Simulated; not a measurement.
# BaO3: one candidate structure

Aim: relax BaO3 from this start, anti-K3N type (P6_3/mcm, No. 193), and see where it ends.

Computed with an electronic-structure code (DFT PBE, scalar-relativistic, plane waves, PAW, unless a step's input says otherwise).

4 further runs of the same task are left out: 1 that didn't finish, 3 set aside as unsound or not needed.

### 1 The structure to begin with

Symmetry: P6_3/mcm, No. 193, hexagonal system. The conventional cell has a = 5.776 Å, b = 5.776 Å, c = 5.623 Å, α = 90.00°, β = 90.00°, γ = 120.00°. Around Ba (site symmetry -3m) lie 6 O at 2.06 Å. O (site symmetry m2m) is surrounded by 2 Ba at 2.06 Å.

Coordinates:

```xyz
8
Lattice="5.7761 0.0000 0.0000 -2.8880 5.0022 0.0000 0.0000 0.0000 5.6235" Properties=species:S:1:pos:R:3 pbc="T T T"
Ba    0.0000    0.0000    0.0000
Ba    0.0000    0.0000    2.8117
O     1.5018    0.0000    1.4059
O     0.7509    1.3006    4.2176
O    -0.7509    1.3006    1.4059
O     4.2743    0.0000    4.2176
O     2.1372    3.7017    1.4059
O    -2.1372    3.7017    4.2176
```

### 2 Probe: one point at the start

The input, input.yaml:

```yaml
crystal:
  lattice:
    - [5.7760838609, 0.0, 0.0]
    - [-2.8880419305, 5.002235358, 0.0]
    - [0.0, 0.0, 5.623495662]
  atoms:
    - { symbol: Ba, position: [0.0, 0.0, 0.0] }
    - { symbol: Ba, position: [0.0, 0.0, 0.5] }
    - { symbol: O, position: [0.26, 0.0, 0.25] }
    - { symbol: O, position: [0.26, 0.26, 0.75] }
    - { symbol: O, position: [0.0, 0.26, 0.25] }
    - { symbol: O, position: [0.74, 0.0, 0.75] }
    - { symbol: O, position: [0.74, 0.74, 0.25] }
    - { symbol: O, position: [0.0, 0.74, 0.75] }
basis:
  ecutwfc: 420
kpoints:
  mp_grid: { grid: [6, 6, 4] }
hamiltonian:
  xc: pbe
scf:
  occupations: { method: gaussian, width: 0.1 }
  lower_state_search: "off"
output:
  forces: true
  stress: true
  eigenvalues: true
```

Command:

```bash
$ dft run input.yaml --threads 1 --pin off --max-ram 2560MiB --backend cpu --events-out ev --progress --plain --runs-dir out
```

Log, shortened:

```text
[...]
SCF converged after 9 iterations
Free energy (F): -15281.180334 eV
[...]
E sigma→0 (E₀):  -15281.156490 eV
Entropy (-TS):   -0.047689 eV (-5.961 meV/atom)
Fermi energy:    2.310675 eV
[...]
--- Forces (eV/Å), atoms counted from 1 ---
  atom   1  Ba     0.00000000    -0.00000000    -0.00000000
  atom   2  Ba     0.00000000     0.00000000     0.00000000
  atom   3  O      2.14724254     0.00000000     0.00000000
  atom   4  O      1.07362127     1.85956658     0.00000000
  atom   5  O     -1.07362127     1.85956658     0.00000000
  atom   6  O     -2.14724254    -0.00000000     0.00000000
  atom   7  O     -1.07362127    -1.85956658     0.00000000
  atom   8  O      1.07362127    -1.85956658     0.00000000
[...]
--- Stress (GPa, compression-positive) ---
        9.476232      -0.000000       0.000000
       -0.000000       9.476232       0.000000
        0.000000       0.000000      46.114192
  P = ⅓ Tr σ = 21.6889 GPa (216.889 kbar)
--- Band table (eV; the first three rows and the last of 21) ---
[...]
```

It took 4.8 s on 1 thread of Intel Xeon 6975P-C (Granite Rapids), shared host; peak memory 0.48 GiB.

Read-out: pressure 21.7 GPa, largest force 2.15 eV/Å, gap on this mesh none (metal). With stress or forces this large, a rough relaxation on a coarse mesh goes ahead of the careful one.

[end of part 1 of 4]
